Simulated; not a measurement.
# SnW: what a guessed cell relaxes into, part 3 of 3

The task: take a trial cell of SnW to zero force and stress.

DFT PBE, scalar-relativistic, plane waves, PAW. Earlier steps stand in the parts before.

## Step 5: Full relaxation

The end of the coarse run is made exact in the group found at a tolerance of 0.06 Å and reduced to its primitive cell.

File input.yaml:

```yaml
crystal:
  lattice:
    - [3.3392702204, 0.0, 0.0]
    - [0.0, 3.3392702204, 0.0]
    - [0.0, 0.0, 3.3392702204]
  atoms:
    - { symbol: Sn, position: [0.5, 0.5, 0.5] }
    - { symbol: W, position: [0.0, 0.0, 0.0] }
basis:
  ecutwfc: 420
kpoints:
  mp_grid: { grid: [16, 16, 16] }
hamiltonian:
  xc: pbe
scf:
  occupations: { method: gaussian, width: 0.1 }
output:
  forces: true
  stress: true
  eigenvalues: true
relax:
  adjacent_minimum: "off"
  f_tol: 0.01
  max_steps: 80
  cell: { stress_tol: 0.05 }
```

Run with:

```console
> dft run input.yaml --threads 1 --pin off --max-ram 2560MiB --backend cpu --events-out ev --progress --plain --runs-dir out
```

The program printed:

```text
Warning: RAYON_NUM_THREADS=1 ignored (pool sized by the plan → 1); use --threads N
Engine: dft, aarch64-unknown-linux-gnu
Pseudopotentials: kind: paw
Pseudopotential: Sn, paw, valence charge 14, recommended cutoff 420 eV (normal), Sn.paw
Pseudopotential: W, paw, valence charge 14, recommended cutoff 420 eV (normal), W.paw
Functional definition: PBE
  parameter kappa = 0.804
  parameter beta = 0.06672455060314922
  exchange = pbe_x(kappa = kappa, mu = beta*pi^2/3)
  correlation = pbe_c(beta = beta)
Crystal: 2 atoms, lattice volume = 37.235 Å³
Basis set: ecut = 420 eV, 739 PW (Γ), exchange–correlation on 48×48×48 points (8 copies of the dense FFT grid, shifted against one another)
Bands: 18, of which v1, the nominal top of the filled ones, is band 14 counted from 1 (13 counted from 0)
Symmetry: 48 space group operations
Space group: Pm-3m (ITA 221), of the structure as read, at distance tolerance 3.3e-5 Å
k-points: 165 of 4096
Non-local potential: Sn, projectors of the file, l = 0: 2, l = 1: 2, l = 2: 2, l = 3: 2
Non-local potential: W, projectors of the file, l = 0: 3, l = 1: 2, l = 2: 2, l = 3: 1
PAW form: soft (Blöchl's): semilocal exchange-correlation on the pseudo side does not see the compensation charge
PAW one-centre angular grid: Sn, 590 points (default); XC on 64 Gauss nodes
PAW one-centre angular grid: W, 590 points (default); XC on 64 Gauss nodes
Initial density: superposition of atomic densities (neutral atoms: chi_scale 0, normalization atom), corrected by the library's trained network
Initial wavefunctions: pseudopotential atomic-orbital guess
Functional: x = pbe(κ = 0.804, μ = 0.2195149727645171), c = pbe(β = 0.06672455060314922)
SCF iter   1: F=—  HF=-16407.454733 eV  |F-HF|=—  |Δ(HF+E_count)|=         —  Δρ=7.49e-3  dr2=2.86e-2  ethr=1.77e-3  ⟨swp⟩=5.6  Hψ=15421  notcnv=0
preconditioner: auto → none  [metal: Δε(μ)=0.011 eV  Ē_g=15.527 eV  σ=0.100 eV  W_gap=0.06  n_scr=6 (ndim 8)  ℏωp=27.2 eV  f_vac=0.000  D(μ)=2.83/eV (n_scr^D=26)  sad-step TF]
SCF iter   2: F=—  HF=-16407.452093 eV  |F-HF|=—  |Δ(HF+E_count)|=   2.64e-3  Δρ=4.88e-3  dr2=1.39e-2  ethr=1.02e-4  ⟨swp⟩=1.0  Hψ=4291  notcnv=0
SCF iter   3: F=—  HF=-16407.449239 eV  |F-HF|=—  |Δ(HF+E_count)|=   2.85e-3  Δρ=4.81e-4  dr2=2.78e-5  ethr=4.97e-5  ⟨swp⟩=2.0  Hψ=3571  notcnv=0  defer=1
SCF iter   4: F=—  HF=-16407.449250 eV  |F-HF|=—  |Δ(HF+E_count)|=   1.07e-5  Δρ=8.81e-5  dr2=3.13e-6  ethr=9.94e-8  ⟨swp⟩=2.5  Hψ=5207  notcnv=0  defer=1
SCF iter   5: F=—  HF=-16407.449250 eV  |F-HF|=—  |Δ(HF+E_count)|=   6.56e-7  Δρ=2.62e-5  dr2=2.05e-7  ethr=1.12e-8  ⟨swp⟩=2.0  Hψ=4575  notcnv=0  defer=1
SCF iter   6: F=-16407.449249 eV  HF=-16407.449249 eV  |F-HF|=3.97e-10  |Δ(HF+E_count)|=   1.27e-7  Δρ=2.85e-6  dr2=1.65e-9  ethr=3.57e-10  ⟨swp⟩=6.5  Hψ=12967  notcnv=0
SCF 1 converged in 6 iterations: F = -16407.449249 eV  dr2 = 1.65e-9
relax step   1: F+E_penalty+E_count = -16407.44924939 eV  Δ(F+E_penalty+E_count) = +0.000e0 eV  max|allowed force component| = 3.195e-29 eV/Å  Δτ_max = 0.0000 Å  P = -1.256 GPa  Ω = 37.235 Å³  (6 SCF iters, dr2 threshold 1.00e-7 eV, accepted)
Crystal: 2 atoms, lattice volume = 36.235 Å³
Initial density: handed on by an earlier stage of this run
Initial wavefunctions: those handed on with the density
iter 1 solved again at ethr=3.20e-6 eV; its pass at ethr=3.10e-3 eV (dr2=8.96e-4 eV) is discarded
SCF iter   1: F=—  HF=-16407.443583 eV  |F-HF|=—  |Δ(HF+E_count)|=         —  Δρ=1.15e-3  dr2=9.01e-4  ethr=3.20e-6  ⟨swp⟩=1.9  Hψ=17433  notcnv=0
preconditioner: auto → none  [metal: Δε(μ)=0.012 eV  Ē_g=15.604 eV  σ=0.100 eV  W_gap=0.07  n_scr=6 (ndim 8)  ℏωp=27.6 eV  f_vac=0.000  D(μ)=2.73/eV (n_scr^D=26)]
SCF iter   2: F=—  HF=-16407.443363 eV  |F-HF|=—  |Δ(HF+E_count)|=   2.20e-4  Δρ=4.43e-4  dr2=5.90e-5  ethr=3.20e-6  ⟨swp⟩=2.1  Hψ=3664  notcnv=0
SCF iter   3: F=—  HF=-16407.443352 eV  |F-HF|=—  |Δ(HF+E_count)|=   1.06e-5  Δρ=9.08e-5  dr2=1.39e-6  ethr=2.11e-7  ⟨swp⟩=2.2  Hψ=3915  notcnv=0
iter 4 did not close the SCF: its close was put off for the readings that it lacked (scf_convergence_deferred on its scf_iter line)
SCF iter   4: F=-16407.443354 eV  HF=-16407.443354 eV  |F-HF|=1.74e-8  |Δ(HF+E_count)|=   1.05e-6  Δρ=1.97e-5  dr2=8.00e-8  ethr=4.97e-9  ⟨swp⟩=2.1  Hψ=3958  notcnv=0
iter 5 did not close the SCF: its close was put off for the readings that it lacked (scf_convergence_deferred on its scf_iter line)
SCF iter   5: F=-16407.443354 eV  HF=-16407.443354 eV  |F-HF|=1.10e-9  |Δ(HF+E_count)|=   4.66e-8  Δρ=1.71e-6  dr2=1.00e-9  ethr=2.86e-10  ⟨swp⟩=2.1  Hψ=4368  notcnv=0
SCF iter   6: F=-16407.443354 eV  HF=-16407.443354 eV  |F-HF|=7.28e-12  |Δ(HF+E_count)|=  3.31e-10  Δρ=2.50e-7  dr2=1.27e-11  ethr=3.59e-12  ⟨swp⟩=1.4  Hψ=8866  notcnv=0
SCF 2 converged in 6 iterations: F = -16407.443354 eV  dr2 = 1.27e-11
relax step   2: F+E_penalty+E_count = -16407.44335357 eV  Δ(F+E_penalty+E_count) = +5.896e-3 eV  max|allowed force component| = 5.456e-30 eV/Å  Δτ_max = 0.0000 Å  P = +3.455 GPa  Ω = 36.235 Å³  energy of the carried Pulay correction = +5.728e-4 eV  (6 SCF iters, dr2 threshold 2.00e-7 eV, rejected (line search))
Crystal: 2 atoms, lattice volume = 36.963 Å³
iter 1 solved again at ethr=1.59e-6 eV; its pass at ethr=3.10e-3 eV (dr2=4.45e-4 eV) is discarded
SCF iter   1: F=—  HF=-16407.450651 eV  |F-HF|=—  |Δ(HF+E_count)|=         —  Δρ=8.71e-4  dr2=5.41e-4  ethr=1.59e-6  ⟨swp⟩=3.6  Hψ=19242  notcnv=0
preconditioner: auto → none  [metal: Δε(μ)=0.010 eV  Ē_g=15.517 eV  σ=0.100 eV  W_gap=0.06  n_scr=6 (ndim 8)  ℏωp=27.3 eV  f_vac=0.000  D(μ)=2.81/eV (n_scr^D=26)]
SCF iter   2: F=—  HF=-16407.450525 eV  |F-HF|=—  |Δ(HF+E_count)|=   1.26e-4  Δρ=3.28e-4  dr2=3.61e-5  ethr=1.59e-6  ⟨swp⟩=2.1  Hψ=3668  notcnv=0
SCF iter   3: F=—  HF=-16407.450515 eV  |F-HF|=—  |Δ(HF+E_count)|=   9.60e-6  Δρ=6.41e-5  dr2=7.41e-7  ethr=1.29e-7  ⟨swp⟩=2.3  Hψ=3929  notcnv=0
SCF iter   4: F=—  HF=-16407.450519 eV  |F-HF|=—  |Δ(HF+E_count)|=   3.54e-6  Δρ=1.48e-5  dr2=4.95e-8  ethr=2.65e-9  ⟨swp⟩=2.3  Hψ=4124  notcnv=0
SCF iter   5: F=—  HF=-16407.450519 eV  |F-HF|=—  |Δ(HF+E_count)|=   2.69e-8  Δρ=1.27e-6  dr2=6.19e-10  ethr=1.77e-10  ⟨swp⟩=2.0  Hψ=4234  notcnv=0
SCF iter   6: F=-16407.450519 eV  HF=-16407.450519 eV  |F-HF|=3.64e-12  |Δ(HF+E_count)|=  1.93e-10  Δρ=1.87e-7  dr2=9.12e-12  ethr=1.00e-12  ⟨swp⟩=5.5  Hψ=15878  notcnv=0
SCF 3 converged in 6 iterations: F = -16407.450519 eV  dr2 = 9.12e-12
relax step   3: F+E_penalty+E_count = -16407.45051907 eV  Δ(F+E_penalty+E_count) = -1.270e-3 eV  max|allowed force component| = 7.363e-30 eV/Å  Δτ_max = 0.0000 Å  P = -0.050 GPa  Ω = 36.963 Å³  energy of the carried Pulay correction = +1.542e-4 eV  (6 SCF iters, accepted)
Initial wavefunctions: pseudopotential atomic-orbital guess (no wavefunctions were taken with the density)
iter 1 solved again at ethr=1.36e-9 eV; its pass at ethr=3.10e-3 eV (dr2=3.81e-7 eV) is discarded
SCF iter   1: F=—  HF=-16407.450366 eV  |F-HF|=—  |Δ(HF+E_count)|=         —  Δρ=1.36e-5  dr2=9.94e-9  ethr=1.36e-9  ⟨swp⟩=4.1  Hψ=25131  notcnv=0
preconditioner: auto → none  [metal: Δε(μ)=0.013 eV  Ē_g=15.500 eV  σ=0.100 eV  W_gap=0.07  n_scr=6 (ndim 8)  ℏωp=27.3 eV  f_vac=0.000  D(μ)=2.81/eV (n_scr^D=26)]
SCF iter   2: F=—  HF=-16407.450364 eV  |F-HF|=—  |Δ(HF+E_count)|=   1.98e-6  Δρ=6.51e-6  dr2=2.18e-9  ethr=3.55e-11  ⟨swp⟩=2.0  Hψ=5065  notcnv=0
SCF iter   3: F=—  HF=-16407.450364 eV  |F-HF|=—  |Δ(HF+E_count)|=   3.01e-9  Δρ=1.02e-6  dr2=7.80e-11  ethr=7.79e-12  ⟨swp⟩=2.3  Hψ=4445  notcnv=0
iter 4 did not close the SCF: its close was put off for the readings that it lacked (scf_convergence_deferred on its scf_iter line)
SCF iter   4: F=-16407.450364 eV  HF=-16407.450364 eV  |F-HF|=7.28e-12  |Δ(HF+E_count)|=  8.73e-11  Δρ=1.63e-7  dr2=3.87e-12  ethr=1.00e-12  ⟨swp⟩=2.3  Hψ=4106  notcnv=0
iter 5 did not close the SCF: its close was put off for the readings that it lacked (scf_convergence_deferred on its scf_iter line)
SCF iter   5: F=-16407.450364 eV  HF=-16407.450364 eV  |F-HF|=0.00e0  |Δ(HF+E_count)|=  7.28e-12  Δρ=3.04e-8  dr2=1.20e-13  ethr=1.00e-12  ⟨swp⟩=1.0  Hψ=2970  notcnv=0
iter 6 did not close the SCF: its close was put off for the readings that it lacked (scf_convergence_deferred on its scf_iter line)
SCF iter   6: F=-16407.450364 eV  HF=-16407.450364 eV  |F-HF|=3.64e-12  |Δ(HF+E_count)|=  3.64e-12  Δρ=2.48e-9  dr2=1.61e-15  ethr=1.00e-12  ⟨swp⟩=1.0  Hψ=2970  notcnv=0
iter 7 did not close the SCF: its close was put off for the readings that it lacked (scf_convergence_deferred on its scf_iter line)
SCF iter   7: F=-16407.450364 eV  HF=-16407.450364 eV  |F-HF|=0.00e0  |Δ(HF+E_count)|=  3.64e-12  Δρ=3.64e-10  dr2=5.71e-17  ethr=1.00e-12  ⟨swp⟩=1.0  Hψ=2970  notcnv=0
SCF iter   8: F=-16407.450364 eV  HF=-16407.450364 eV  |F-HF|=7.28e-12  |Δ(HF+E_count)|=  7.28e-12  Δρ=6.73e-11  dr2=1.39e-18  ethr=1.00e-12  ⟨swp⟩=2.7  Hψ=7693  notcnv=0
SCF 4 converged in 8 iterations: F = -16407.450364 eV  dr2 = 1.39e-18
relax step   4: F+E_penalty+E_count = -16407.45036377 eV  Δ(F+E_penalty+E_count) = +1.553e-4 eV  max|allowed force component| = 1.867e-29 eV/Å  Δτ_max = 0.0000 Å  P = -0.048 GPa  Ω = 36.963 Å³  stress off target by 4.82e-2 GPa  SCF on the basis re-selected at this cell (its energy is not comparable with the rows above)  (8 SCF iters)
basis re-selected at this cell: Δ(F+E_penalty+E_count) = +1.553e-4 eV, ΔP = +0.002 GPa vs the last step (what re-selecting the basis moved, of the pressure what is left beyond the Pulay correction that the steps carried, after the strain that the cell walked since its last selection, with what the two solves' SCF thresholds leave and, on support functions, any second-order correction that the steps lacked; it is no measure of the basis error at this ecutwfc). This SCF's stress stands 4.82e-2 GPa from its target on what of the cell is left free (relax.cell.stress_tol is 5.00e-2 GPa) and its largest allowed force component is 1.87e-29 eV/Å (relax.f_tol is 1.00e-2 eV/Å): within both
SCF converged after 8 iterations
Free energy (F): -16407.450364 eV
Harris-Foulkes:  -16407.450364 eV  (|F-HF|=7.28e-12)
Internal energy: -16407.436333 eV  (E = F + TS)
E sigma→0 (E₀):  -16407.443348 eV
Entropy (-TS):   -0.014031 eV (-7.016 meV/atom)
Fermi energy:    18.014805 eV
--- Per-component energies (eV) ---
  E_band       = -121.715669
  E_kinetic    = 639.108367
  E_local      = -1254.314655  (includes V_loc(G=0)·N_el)
  E_nonlocal   = -28.931689
  E_hartree    = 671.912533
  E_xc         = -648.559618
  E_vxc        = -334.166108  (∫ρ·V_xc dr)
  E_paw        = -12703.268344  (= ΣΔE_a)
  E_vpaw       = -487.236578  (= ΣTr[D̂ρ^β])
  E_aug_tail   = -0.000072  (compensation charges beyond the density's cutoff)
  E_ewald      = -3083.382855
  E_smearing   = -0.014031  (= −TS)
  E_closure    = -0.000000  (closes the sum)
  Σ components = -16407.450364   (vs F -16407.450364, Δ=0.00e0)
--- Forces (eV/Å), atoms counted from 1 ---
  atom   1  Sn     0.00000000     0.00000000    -0.00000000
  atom   2  W      0.00000000     0.00000000     0.00000000
  max |Σ_I F_I| component: 4.68e-29 eV/Å
--- Stress (GPa, compression-positive) ---
       -0.048183      -0.000000      -0.000000
       -0.000000      -0.048183      -0.000000
       -0.000000      -0.000000      -0.048183
  P = ⅓ Tr σ = -0.0482 GPa (-0.482 kbar)
--- Band table (eV; the first three rows and the last of 165) ---
  k-point 0: bands = ["-55.8960", "-20.0973", "-20.0973", "-20.0973", "-3.3144", "-3.3144", "-3.1557", "-3.1557", "-3.1557", "6.2036", "15.3780", "15.3780", "19.1841", "19.1841", "19.1841", "20.4131", "20.4131", "20.4131"]
  k-point 1: bands = ["-55.8958", "-20.1026", "-20.0969", "-20.0969", "-3.3137", "-3.3076", "-3.1571", "-3.1571", "-3.1552", "6.2687", "15.3466", "15.3917", "18.8567", "18.8567", "19.1839", "20.1020", "20.8001", "20.8001"]
  k-point 2: bands = ["-55.8954", "-20.1176", "-20.0958", "-20.0958", "-3.3117", "-3.2881", "-3.1612", "-3.1612", "-3.1539", "6.4629", "15.1973", "15.4314", "18.3007", "18.3007", "19.1834", "19.5062", "21.5370", "21.5370"]
  k-point 164: bands = ["-55.8836", "-20.2051", "-20.2051", "-20.2051", "-3.2463", "-3.2463", "-3.2463", "-3.0286", "-3.0286", "13.0103", "13.0103", "13.0103", "14.3358", "20.7268", "20.7268", "21.0087", "21.0087", "21.0087"]
--- Relaxed structure (3 steps of the walk, 2 accepted, 1 SCFs on fresh bases) ---
  F+E_penalty+E_count = -16407.45036377 eV   max|allowed force component| = 1.867e-29 eV/Å   (the final SCF, on the basis selected at the relaxed cell)
  cell:  # Å, volume = 36.9633 Å³
    - [3.33112042669679, -6.419766481290786e-35, 3.209883240645393e-35]
    - [-3.209883240645393e-34, 3.33112042669679, -8.024708101613482e-36]
    - [-3.209883240645393e-35, -2.407412430484045e-35, 3.33112042669679]
  atoms:
    - { symbol: Sn, position: [0.49999999999999994, 0.49999999999999994, 0.49999999999999994] }
    - { symbol: W, position: [-2.6227633057443916e-47, -4.371272176240652e-48, -2.185636088120326e-48] }
```

Run time: 21 s. Hardware: 1 thread of Arm Neoverse V2, shared host; peak memory 0.39 GiB.

Step by step:

| step | E - E(step 1) (eV/cell) | largest force component (eV/Å) | pressure (GPa) | volume (Å³) |
| --- | --- | --- | --- | --- |
| 1 | 0.0000 | 0.0000 | -1.26 | 37.24 |
| 2 | 0.0059 | 0.0000 | 3.46 | 36.23 |
| 3 | -0.0013 | 0.0000 | -0.05 | 36.96 |
| 4 | -0.0011 | 0.0000 | -0.05 | 36.96 |

Step 1 is the start. Step 4 repeats the geometry before it on a plane-wave basis chosen anew for that cell, so its energy need not be comparable with the rows above. Step 2 was tried and not accepted.

|  | before | after | change |
| --- | --- | --- | --- |
| a (Å) | 3.339 | 3.331 | -0.2 % |
| b (Å) | 3.339 | 3.331 | -0.2 % |
| c (Å) | 3.339 | 3.331 | -0.2 % |
| volume (Å³/atom) | 18.62 | 18.48 | -0.7 % |
| shortest distance (Å) | 2.892 | 2.885 | -0.2 % |
| space group (0.01 Å) | Pm-3m | Pm-3m | same |

The run keeps the 48 symmetry operations of the start, so it could not have lowered the symmetry.

## Step 6: Variant: ecutwfc 550 eV

File input.yaml:

```yaml
crystal:
  lattice:
    - [3.3311204267, 0.0, 0.0]
    - [0.0, 3.3311204267, 0.0]
    - [0.0, 0.0, 3.3311204267]
  atoms:
    - { symbol: Sn, position: [0.5, 0.5, 0.5] }
    - { symbol: W, position: [0.0, 0.0, 0.0] }
basis:
  ecutwfc: "550 eV"
kpoints:
  mp_grid: { grid: [16, 16, 16] }
hamiltonian:
  xc: pbe
scf:
  occupations: { method: gaussian, width: 0.1 }
output:
  forces: true
  eigenvalues: true
  stress: true
```

Run with:

```console
> dft run input.yaml --threads 1 --pin off --max-ram 2560MiB --backend cpu --events-out ev --progress --plain --runs-dir out
```

The program printed (excerpt; [...] marks lines left out):

```text
Warning: RAYON_NUM_THREADS=1 ignored (pool sized by the plan → 1); use --threads N
[...]
[... 4 set-up lines as earlier in the session ...]
[...]
Crystal: 2 atoms, lattice volume = 36.963 Å³
[...]
  atom   2  W     -0.00000000     0.00000000     0.00000000
[...]
--- Stress (GPa, compression-positive) ---
       -0.079987       0.000000       0.000000
        0.000000      -0.079987       0.000000
        0.000000       0.000000      -0.079987
  P = ⅓ Tr σ = -0.0800 GPa (-0.800 kbar)
--- Band table (eV; the first three rows and the last of 165) ---
  k-point 0: bands = ["-55.8974", "-20.0978", "-20.0978", "-20.0978", "-3.3154", "-3.3154", "-3.1567", "-3.1567", "-3.1567", "6.2036", "15.3777", "15.3777", "19.1839", "19.1839", "19.1839", "20.4125", "20.4125", "20.4125"]
[...]
```

Run time: 7.1 s. Hardware: 1 thread of Arm Neoverse V2, shared host; peak memory 0.41 GiB.

| run | ending | energy change | pressure (GPa) | gap (eV) | force (eV/Å) | cycles | time |
| --- | --- | --- | --- | --- | --- | --- | --- |
| step 5 | converged | 0 | 0.0 | 0.00 | 0.00 | - | 21 s |
| variant | converged | -1.5 meV/atom | -0.1 | 0.00 | 0.00 | 6 | 7.1 s |

Changing the cutoff moves the energy by -1.5 meV/atom. More plane waves (550 against 420 eV) lower the energy, so the reference carries about that much basis error.

## Step 7: Outcome

The summary covers parts 1 to 3. Changes of volume or cell count from the first structure of part 1.

| quantity | value |
| --- | --- |
| symmetry at the end (tolerance 0.05 Å) | space group Pm-3m (No. 221) |
| conventional cell | a = 3.331 Å, b = 3.331 Å, c = 3.331 Å, α = 90.00°, β = 90.00°, γ = 90.00° |
| volume | 18.48 Å³/atom |
| energy over the elements, grey Sn | +0.80 eV/atom |
| gap on the mesh | none (metal) |

In words: The symmetry goes from space group P4/mmm (No. 123) to space group Pm-3m (No. 221), and the volume per atom shrinks by 22.5 % from the first guess. With a positive formation energy it can't be a ground state. No finished test with a distortion of lower symmetry is shown, so the end may be a saddle point. Spin-orbit coupling is left out for W.
